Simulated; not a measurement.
# 2H-WS2 monolayer: molecular dynamics

The plan is to see how the atoms of the slab or sheet move when hot. The start is relaxed first. Runs: 300 steps of 2 fs under a Langevin thermostat at 900 K; 300 steps of 3 fs under a Nosé-Hoover thermostat at 1800 K. The slab cell is 2×2, 1 layer thick.

All numbers below are computed with an electronic-structure code (DFT PBE, plane waves, PAW, scalar-relativistic, no spin polarisation).

**1. The system as given**

The cell holds 12 atoms (S8W4): a = 6.360 Å, b = 6.360 Å, c = 14.150 Å, α = 90.00°, β = 90.00°, γ = 120.00°.

Coordinates:

```xyz
12
Lattice="6.3600 0.0000 0.0000 -3.1800 5.5079 0.0000 0.0000 0.0000 14.1500" Properties=species:S:1:pos:R:3 pbc="T T T"
W     0.0000    0.0000    2.5750
S     1.5900    0.9180    4.1500
S     1.5900    0.9180    1.0000
W    -1.5900    2.7540    2.5750
S     0.0000    3.6719    4.1500
S     0.0000    3.6719    1.0000
W     3.1800    0.0000    2.5750
S     4.7700    0.9180    4.1500
S     4.7700    0.9180    1.0000
W     1.5900    2.7540    2.5750
S     3.1800    3.6719    4.1500
S     3.1800    3.6719    1.0000
```

**2. Relaxing the start**

Contents of input.yaml:

```yaml
accuracy: low
crystal:
  lattice:
    - [6.36, 0.0, 0.0]
    - [-3.18, 5.507922, 0.0]
    - [0.0, 0.0, 14.15]
  atoms:
    - { symbol: W, position: [0.0, 0.0, 0.1819788] }
    - { symbol: S, position: [0.3333333, 0.1666667, 0.2932862] }
    - { symbol: S, position: [0.3333333, 0.1666667, 0.0706714] }
    - { symbol: W, position: [0.0, 0.5, 0.1819788] }
    - { symbol: S, position: [0.3333333, 0.6666667, 0.2932862] }
    - { symbol: S, position: [0.3333333, 0.6666667, 0.0706714] }
    - { symbol: W, position: [0.5, 0.0, 0.1819788] }
    - { symbol: S, position: [0.8333333, 0.1666667, 0.2932862] }
    - { symbol: S, position: [0.8333333, 0.1666667, 0.0706714] }
    - { symbol: W, position: [0.5, 0.5, 0.1819788] }
    - { symbol: S, position: [0.8333333, 0.6666667, 0.2932862] }
    - { symbol: S, position: [0.8333333, 0.6666667, 0.0706714] }
basis:
  ecutwfc: 420.0
kpoints:
  mp_grid: { grid: [2, 2, 1] }
hamiltonian:
  xc: pbe
scf:
  occupations: { method: fermi_dirac, width: 0.05 }
  lower_state_search: "off"
relax:
  f_tol: 0.08
  max_steps: 25
  adjacent_minimum: "off"
output:
  write_density: true
  write_potential: true
  elf: true
  volumetric_format: npy
```

Started as:

```bash
$ dft run input.yaml --threads 1 --pin off --max-ram 3072MiB --backend cpu --events-out ev --progress --plain --runs-dir out
```

Log (excerpt; [...] marks lines left out):

```text
Warning: RAYON_NUM_THREADS=1 ignored (pool sized by the plan → 1); use --threads N
[...]
Pseudopotentials: kind: paw
Pseudopotential: W, paw, valence charge 14, recommended cutoff 420 eV (normal), W.paw
Pseudopotential: S, paw, valence charge 6, recommended cutoff 420 eV (normal), S.paw
Functional definition: PBE
[...]
Crystal: 12 atoms, lattice volume = 495.680 Å³
Basis set: ecut = 420 eV, 9683 PW (Γ), exchange–correlation on 90×90×192 points (8 copies of the dense FFT grid, shifted against one another)
Bands: 64, of which v1, the nominal top of the filled ones, is band 52 counted from 1 (51 counted from 0)
Symmetry: 48 space group operations
Space group: P-6m2 (ITA 187), of the structure as read, at distance tolerance 7.9e-5 Å
k-points: 2 of 4
[...]
SCF iter   1: F=—  HF=-48765.943906 eV  |F-HF|=—  |Δ(HF+E_count)|=         —  Δρ=3.93e-3  dr2=1.15e-1  ethr=1.77e-3  ⟨swp⟩=7.5  Hψ=575  notcnv=0
[...]
relax step   1: F+E_penalty+E_count = -48765.95923939 eV  Δ(F+E_penalty+E_count) = +0.000e0 eV  max|allowed force component| = 8.485e-2 eV/Å  Δτ_max = 0.0000 Å  (6 SCF iters, dr2 threshold 1.00e-4 eV, accepted)
[...]
relax step   2: F+E_penalty+E_count = -48765.96017662 eV  Δ(F+E_penalty+E_count) = -9.372e-4 eV  max|allowed force component| = 5.079e-2 eV/Å  Δτ_max = 0.0068 Å  (6 SCF iters, accepted)
NSCF: frozen V_eff on 2 k-points
[...]
WARN: The output density's exchange-correlation potential varies sharply where the density is thin. Do not read a vacuum level from v_tot or v_xc, or from such a field of the output density. On a cell that repeats whose density bears no net charge and no dipole along the vacuum's axis use [...]
SCF converged after 6 iterations
Free energy (F): -48765.960177 eV
[...]
E sigma→0 (E₀):  -48765.960177 eV
Fermi energy:    2.611421 eV
[...]
--- Forces (eV/Å), atoms counted from 1 ---
  atom   1  W     -0.00000000    -0.00000000    -0.00000000
  atom   2  S      0.00000000     0.00000000     0.05079285
  atom   3  S     -0.00000000     0.00000000    -0.05079285
  atom   4  W      0.00000000    -0.00000000     0.00000000
  atom   5  S      0.00000000     0.00000000     0.05079285
  atom   6  S      0.00000000     0.00000000    -0.05079285
  atom   7  W     -0.00000000    -0.00000000    -0.00000000
  atom   8  S     -0.00000000     0.00000000     0.05079285
[...]
--- Band table (eV) ---
[...]
--- Relaxed structure (2 steps of the walk, 2 accepted, 0 SCFs on fresh bases) ---
  F+E_penalty+E_count = -48765.96017662 eV   max|allowed force component| = 5.079e-2 eV/Å
  atoms:
    - { symbol: W, position: [-1.5419738496397014e-18, 5.3969167455450776e-18, 0.18197879999999997] }
    - { symbol: S, position: [0.3333333333333334, 0.16666666666666666, 0.29280515378467614] }
    - { symbol: S, position: [0.3333333333333334, 0.16666666666666666, 0.07115244621532381] }
    - { symbol: W, position: [0.0, 0.5, 0.18197879999999997] }
    - { symbol: S, position: [0.3333333333333333, 0.6666666666666666, 0.29280515378467614] }
    - { symbol: S, position: [0.3333333333333333, 0.6666666666666666, 0.07115244621532381] }
    - { symbol: W, position: [0.5, 5.3969167455450776e-18, 0.18197879999999997] }
    - { symbol: S, position: [0.8333333333333333, 0.16666666666666666, 0.29280515378467614] }
    - { symbol: S, position: [0.8333333333333333, 0.16666666666666666, 0.07115244621532381] }
    - { symbol: W, position: [0.5, 0.5, 0.18197879999999997] }
    - { symbol: S, position: [0.8333333333333331, 0.6666666666666666, 0.29280515378467614] }
    - { symbol: S, position: [0.8333333333333331, 0.6666666666666666, 0.07115244621532381] }
```

It took 3.7 s on 1 thread of AMD EPYC 9R45 (Zen 5), shared host; peak memory 0.68 GiB.

Step by step:

```csv
step,energy from step 1 (eV/cell),largest force component (eV/Å)
1,0.0000,0.0849
2,-0.0009,0.0508
```

Step 1 is the start.

The largest move, 0.01 Å, is shared by several atoms, S9 among them.

**3. Run 1**

300 steps of 2 fs under a Langevin thermostat at 900 K, from the relaxed start.

Contents of input.yaml:

```yaml
accuracy: low
crystal:
  lattice:
    - [6.36, 0.0, 0.0]
    - [-3.18, 5.507922, 0.0]
    - [0.0, 0.0, 14.15]
  atoms:
    - { symbol: W, position: [0.0, 0.0, 0.1819788] }
    - { symbol: S, position: [0.33333334, 0.16666666, 0.29280515] }
    - { symbol: S, position: [0.33333334, 0.16666666, 0.07115245] }
    - { symbol: W, position: [-2.0e-08, 0.49999998, 0.1819788] }
    - { symbol: S, position: [0.33333332, 0.66666664, 0.29280515] }
    - { symbol: S, position: [0.33333332, 0.66666664, 0.07115245] }
    - { symbol: W, position: [0.50000002, 0.0, 0.1819788] }
    - { symbol: S, position: [0.83333336, 0.16666666, 0.29280515] }
    - { symbol: S, position: [0.83333336, 0.16666666, 0.07115245] }
    - { symbol: W, position: [0.5, 0.49999998, 0.1819788] }
    - { symbol: S, position: [0.83333334, 0.66666664, 0.29280515] }
    - { symbol: S, position: [0.83333334, 0.66666664, 0.07115245] }
basis:
  ecutwfc: 420.0
kpoints:
  mp_grid: { grid: [2, 2, 1] }
hamiltonian:
  xc: pbe
scf:
  occupations: { method: fermi_dirac, width: 0.05 }
  lower_state_search: "off"
md:
  timestep: 2
  n_steps: 300
  ensemble: nvt_langevin
  temperature: 900.0
  initial_velocities: maxwell_boltzmann
  seed: 255184
  friction: 0.01
```

Started as:

```bash
$ dft run input.yaml --threads 1 --pin off --max-ram 3072MiB --backend cpu --events-out ev --progress --plain --runs-dir out
```

Log (excerpt; [...] marks lines left out):

```text
Warning: md: disabling space-group detection — thermal motion breaks the input geometry's symmetry, so no spatial operation reduces the k-mesh or symmetrises the density; time reversal is kept, so that k and −k are solved as one point where they differ and the mesh holds both, and exact [...]
Warning: RAYON_NUM_THREADS=1 ignored (pool sized by the plan → 1); use --threads N
[...]
Pseudopotentials: kind: paw
Pseudopotential: W, paw, valence charge 14, recommended cutoff 420 eV (normal), W.paw
Pseudopotential: S, paw, valence charge 6, recommended cutoff 420 eV (normal), S.paw
Functional definition: PBE
[...]
Crystal: 12 atoms, lattice volume = 495.680 Å³
Basis set: ecut = 420 eV, 9683 PW (Γ), exchange–correlation on 90×90×192 points (8 copies of the dense FFT grid, shifted against one another)
Bands: 64, of which v1, the nominal top of the filled ones, is band 52 counted from 1 (51 counted from 0)
Symmetry: 1 space group operations
k-points: 4
[...]
SCF iter   1: F=—  HF=-48765.944894 eV  |F-HF|=—  |Δ(HF+E_count)|=         —  Δρ=3.94e-3  dr2=1.18e-1  ethr=1.77e-3  ⟨swp⟩=7.2  Hψ=1169  notcnv=0
[...]
md step     0: t =     0.00 fs  T =   825.0 K  F+E_penalty+E_count = -48765.96017660 eV  E_kin = 1.279674 eV  (10 SCF iters)
[...]
md step     8: t =    16.00 fs  T =   530.0 K  F+E_penalty+E_count = -48765.13205162 eV  E_kin = 0.822067 eV  (6 SCF iters)
[...]
md step    16: t =    32.00 fs  T =   544.2 K  F+E_penalty+E_count = -48764.80472947 eV  E_kin = 0.844164 eV  (6 SCF iters)
[...]
md step    24: t =    48.00 fs  T =   866.2 K  F+E_penalty+E_count = -48765.16047255 eV  E_kin = 1.343641 eV  (6 SCF iters)
[...]
md step    31: t =    62.00 fs  T =   756.0 K  F+E_penalty+E_count = -48764.86991961 eV  E_kin = 1.172624 eV  (6 SCF iters)
md step    32: t =    64.00 fs  T =   635.4 K  F+E_penalty+E_count = -48764.81358713 eV  E_kin = 0.985578 eV  (6 SCF iters)
```

**4. The log goes on: dynamics from the start**

The log, continued (excerpt; [...] marks lines left out):

```text
md step    33: t =    66.00 fs  T =   648.9 K  F+E_penalty+E_count = -48764.76977444 eV  E_kin = 1.006568 eV  (7 SCF iters)
[...]
md step    46: t =    92.00 fs  T =   953.0 K  F+E_penalty+E_count = -48765.11627378 eV  E_kin = 1.478268 eV  (6 SCF iters)
[...]
md step    59: t =   118.00 fs  T =   875.8 K  F+E_penalty+E_count = -48764.93652978 eV  E_kin = 1.358407 eV  (7 SCF iters)
[...]
md step    72: t =   144.00 fs  T =   759.0 K  F+E_penalty+E_count = -48764.86393505 eV  E_kin = 1.177297 eV  (7 SCF iters)
[...]
md step   299: t =   598.00 fs  T =   740.6 K  F+E_penalty+E_count = -48764.81636451 eV  E_kin = 1.148819 eV  (7 SCF iters)
[...]
md step   300: t =   600.00 fs  T =   735.4 K  F+E_penalty+E_count = -48764.83017478 eV  E_kin = 1.140713 eV  (9 SCF iters)
NSCF: frozen V_eff on 4 k-points
[...]
SCF converged after 9 iterations
Free energy (F): -48764.830175 eV
[...]
E sigma→0 (E₀):  -48764.830175 eV
Fermi energy:    2.486620 eV
[...]
--- Forces (eV/Å), atoms counted from 1 ---
  atom   1  W     -0.89811146    -1.20771260     0.72611174
  atom   2  S      1.23655199     1.04588271    -0.19028200
  atom   3  S      0.95904452     0.95582969     0.05167811
  atom   4  W      1.34981417     0.51620330     0.43616942
  atom   5  S     -0.40742383    -1.90032004    -0.73698200
  atom   6  S      1.07328723    -1.67919580    -0.44799081
  atom   7  W     -1.90137411     1.75129762     1.57267728
  atom   8  S      0.10190128     1.64168630     0.39623427
[...]
--- Band table (eV) ---
[...]
--- MD trajectory: 300 steps, t = 0.0 → 600.0 fs ---
  final state: T = 735.4 K   F+E_penalty+E_count = -48764.83017478 eV   E_kin = 1.140713 eV
```

It took 11 min on 1 thread of AMD EPYC 9R45 (Zen 5), shared host; peak memory 0.81 GiB.

**5. The trajectory**

One step in 22; energies are changes from step 0; msd is the mean square displacement from the start, the centre of mass held:

```csv
time (fs),T (K),potential energy change (meV/atom),msd S (Å²),msd W (Å²)
0.0,825,0.0,0.000,0.000
44.0,842,67.9,0.011,0.007
88.0,959,71.8,0.017,0.004
132.0,664,91.7,0.019,0.004
176.0,660,114.0,0.018,0.008
220.0,563,126.2,0.029,0.009
264.0,840,141.1,0.030,0.007
308.0,881,102.1,0.023,0.012
352.0,1104,111.1,0.026,0.013
396.0,797,135.1,0.031,0.005
440.0,768,141.1,0.020,0.014
484.0,937,104.7,0.022,0.009
528.0,857,155.7,0.039,0.009
572.0,1028,122.3,0.024,0.012
600.0,735,94.2,0.015,0.011
```

time (fs), T (K) and a bar:
```
      0.0        825 ###############
     26.0        315 
     52.0        845 ################
     78.0        694 ###########
    104.0        761 #############
    130.0        746 #############
    156.0       1186 ##########################
    182.0        752 #############
    208.0        833 ################
    234.0        667 ###########
    260.0        766 ##############
    286.0        910 ##################
    314.0        841 ################
    340.0        847 ################
    366.0        977 ####################
    392.0        876 #################
    418.0       1315 ##############################
    444.0        841 ################
    470.0        994 ####################
    496.0        891 #################
    522.0       1050 ######################
    548.0       1021 #####################
    574.0       1031 #####################
    600.0        735 #############
```

Maxima of the velocity power spectrum (cm⁻¹, relative height; resolution about 110 cm⁻¹): 350 (100).

**6. Frames from the trajectory**

Extended XYZ, with forces in eV/Å:

```xyz
12
Lattice="6.360 0.000 0.000 -3.180 5.508 0.000 0.000 0.000 14.150" Properties=species:S:1:pos:R:3:forces:R:3 pbc="T T T" time_fs=76.0 T=652 dE=1.1961
W    -0.132   -0.064    2.560    0.178    0.265   -0.047
S     1.441    0.807    4.109    0.569    0.996    0.579
S     1.411    0.893    1.148    1.022    0.196   -2.282
W    -1.654    2.812    2.512    2.489   -1.529   -0.893
S     0.010    3.826    4.181   -0.783   -1.700   -0.615
S     0.046    3.707    0.772   -0.875   -0.273    2.378
W     3.107   -0.027    2.531   -0.030    0.504   -1.261
S     4.660    0.901    4.045    0.109    0.848    0.759
S     4.786    0.852    0.912   -1.206    0.906    0.531
W     1.473    2.748    2.591    0.875    0.529   -0.327
S     3.233    3.650    4.054   -1.659   -0.466    1.672
S     3.129    3.642    0.994   -0.688   -0.275   -0.496
12
Lattice="6.360 0.000 0.000 -3.180 5.508 0.000 0.000 0.000 14.150" Properties=species:S:1:pos:R:3:forces:R:3 pbc="T T T" time_fs=150.0 T=995 dE=0.9528
W    -0.156    0.064    2.617    0.046   -1.576   -1.517
S     1.474    1.053    4.131   -0.432   -1.549    0.646
S     1.384    0.919    1.007    0.121    0.140   -0.458
W    -1.742    2.724    2.579   -1.342    0.335   -2.046
S    -0.212    3.671    4.142   -0.231   -0.057   -0.121
S    -0.152    3.703    0.844   -0.947   -0.543    1.541
W     2.954   -0.039    2.524    0.947    0.440   -0.502
S     4.585    0.789    4.069   -0.698    1.478    1.254
S     4.635    0.857    0.934   -0.534    0.835    1.078
W     1.334    2.747    2.544    0.624    1.376   -1.456
S     2.919    3.621    4.069    1.061    0.498    0.592
S     2.860    3.826    0.954    1.384   -1.376    0.990
12
Lattice="6.360 0.000 0.000 -3.180 5.508 0.000 0.000 0.000 14.150" Properties=species:S:1:pos:R:3:forces:R:3 pbc="T T T" time_fs=224.0 T=589 dE=1.5536
W    -0.218    0.087    2.584    0.018    1.737    0.047
S     1.431    1.073    4.086   -0.443    0.032    0.684
S     1.405    1.072    1.007    0.005    0.127    0.453
W    -1.770    2.802    2.711   -2.526    1.025   -1.968
S    -0.152    3.654    4.132    0.196    1.439    0.610
S    -0.427    3.702    0.972    2.013    0.768    1.150
W     2.987    0.140    2.597   -0.422   -2.152   -1.138
S     4.485    0.953    4.224    0.964    0.254   -0.007
S     4.531    1.029    0.994    0.215    0.156    0.919
W     1.517    2.960    2.571   -2.813   -1.329   -1.115
S     2.863    3.896    4.296    1.676   -0.798   -1.030
S     2.892    3.949    0.876    1.118   -1.260    1.396
12
Lattice="6.360 0.000 0.000 -3.180 5.508 0.000 0.000 0.000 14.150" Properties=species:S:1:pos:R:3:forces:R:3 pbc="T T T" time_fs=300.0 T=1001 dE=1.2039
W    -0.386    0.195    2.583    1.161   -0.784    0.210
S     1.182    0.990    4.147    0.833    0.985    0.189
S     1.332    1.115    1.014   -0.426   -0.152    0.979
W    -1.766    2.929    2.554   -0.393   -0.306    3.089
S    -0.169    3.823    4.299   -0.685    0.148   -1.275
S    -0.260    3.922    1.011    1.054   -0.714    0.475
W     2.926    0.159    2.662   -1.708    0.179   -0.443
S     4.312    1.205    4.244    1.695   -0.548   -0.533
S     4.407    1.045    1.002    0.606    0.471    0.193
W     1.379    2.958    2.662   -1.269   -1.224   -1.052
S     2.850    3.882    4.226    1.300    0.113   -0.503
S     3.075    3.723    1.103   -2.169    1.832   -1.328
12
Lattice="6.360 0.000 0.000 -3.180 5.508 0.000 0.000 0.000 14.150" Properties=species:S:1:pos:R:3:forces:R:3 pbc="T T T" time_fs=376.0 T=1145 dE=1.2890
W    -0.249    0.271    2.568   -1.520   -1.290   -0.071
S     1.084    1.171    4.307    1.745   -0.236   -0.810
S     1.297    1.210    0.984   -0.230   -0.137    0.858
W    -1.901    3.029    2.587    3.050   -0.304    0.652
S    -0.133    4.002    4.315   -1.552   -0.452   -1.042
S    -0.248    3.970    1.050   -0.226   -0.178    0.887
W     2.781    0.279    2.667    1.494    0.223    0.130
S     4.559    1.103    4.175   -1.065    0.679   -0.364
S     4.370    1.292    1.075    0.542   -1.822   -0.351
W     1.297    2.951    2.702    0.367    1.121   -1.278
S     3.051    3.786    4.162   -2.007    1.691    0.936
S     2.898    3.863    1.015   -0.598    0.705    0.454
12
Lattice="6.360 0.000 0.000 -3.180 5.508 0.000 0.000 0.000 14.150" Properties=species:S:1:pos:R:3:forces:R:3 pbc="T T T" time_fs=450.0 T=758 dE=1.8781
W    -0.447    0.247    2.661    2.276    3.038   -1.399
S     1.382    1.295    4.216   -1.575   -0.907    0.068
S     1.397    1.123    1.124   -2.642    0.512   -0.968
W    -1.966    3.072    2.813    1.085    0.341   -3.218
S    -0.392    4.024    4.329    0.834    0.362   -1.085
S    -0.307    3.799    1.043   -1.208    1.812    0.672
W     2.910    0.399    2.631    0.178   -3.133    2.331
S     4.489    1.358    4.383   -0.377   -1.575   -0.767
S     4.348    1.349    1.070    1.392   -0.566    0.414
W     1.189    3.028    2.616    1.107   -0.007    0.902
S     2.759    4.033    4.112   -0.781   -0.885    2.824
S     2.848    3.860    1.086   -0.290    1.008    0.225
12
Lattice="6.360 0.000 0.000 -3.180 5.508 0.000 0.000 0.000 14.150" Properties=species:S:1:pos:R:3:forces:R:3 pbc="T T T" time_fs=524.0 T=957 dE=1.7067
W    -0.372    0.330    2.824    2.118    1.431   -0.821
S     1.354    1.364    4.233   -0.878   -0.624    0.379
S     1.211    1.267    1.124   -0.869    0.820    0.104
W    -2.017    3.086    2.737    0.685   -0.731   -1.067
S    -0.436    3.805    4.287    0.334    2.399   -0.140
S    -0.596    4.160    0.931    1.123   -1.593    1.814
W     2.769    0.343    2.617    0.525   -1.156    2.418
S     4.498    1.207    4.254   -2.493    0.443    1.419
S     4.398    1.149    1.202    0.582    1.343   -0.886
W     1.153    3.168    2.672    0.429   -0.569   -0.298
S     2.837    3.991    4.369   -0.789   -0.056   -0.284
S     2.825    4.159    1.319   -0.767   -1.708   -2.639
12
Lattice="6.360 0.000 0.000 -3.180 5.508 0.000 0.000 0.000 14.150" Properties=species:S:1:pos:R:3:forces:R:3 pbc="T T T" time_fs=600.0 T=735 dE=1.1300
W    -0.343    0.348    2.699   -0.898   -1.208    0.726
S     1.140    1.144    4.336    1.237    1.046   -0.190
S     1.172    1.260    1.168    0.959    0.956    0.052
W    -2.021    3.000    2.740    1.350    0.516    0.436
S    -0.399    4.151    4.399   -0.407   -1.900   -0.737
S    -0.494    4.019    1.198    1.073   -1.679   -0.448
W     2.835    0.265    2.658   -1.901    1.751    1.573
S     4.383    1.054    4.263    0.102    1.642    0.396
S     4.420    1.151    1.120   -0.245    0.842   -0.220
W     1.186    3.111    2.878   -0.695   -0.758   -2.664
S     2.826    3.983    4.255    0.172    0.298    1.345
S     2.824    4.068    1.198   -0.745   -1.505   -0.270
```

On run 1: Against a set 900 K the second half averages 968 K with a spread of 175 K (in equilibrium 12 atoms would scatter by about 212 K, over a far longer run). The farthest move is 0.34 Å, against a mean nearest distance of 2.4 Å at the start: no atom has changed site so far.

(Part 1 of 2 ends here.)
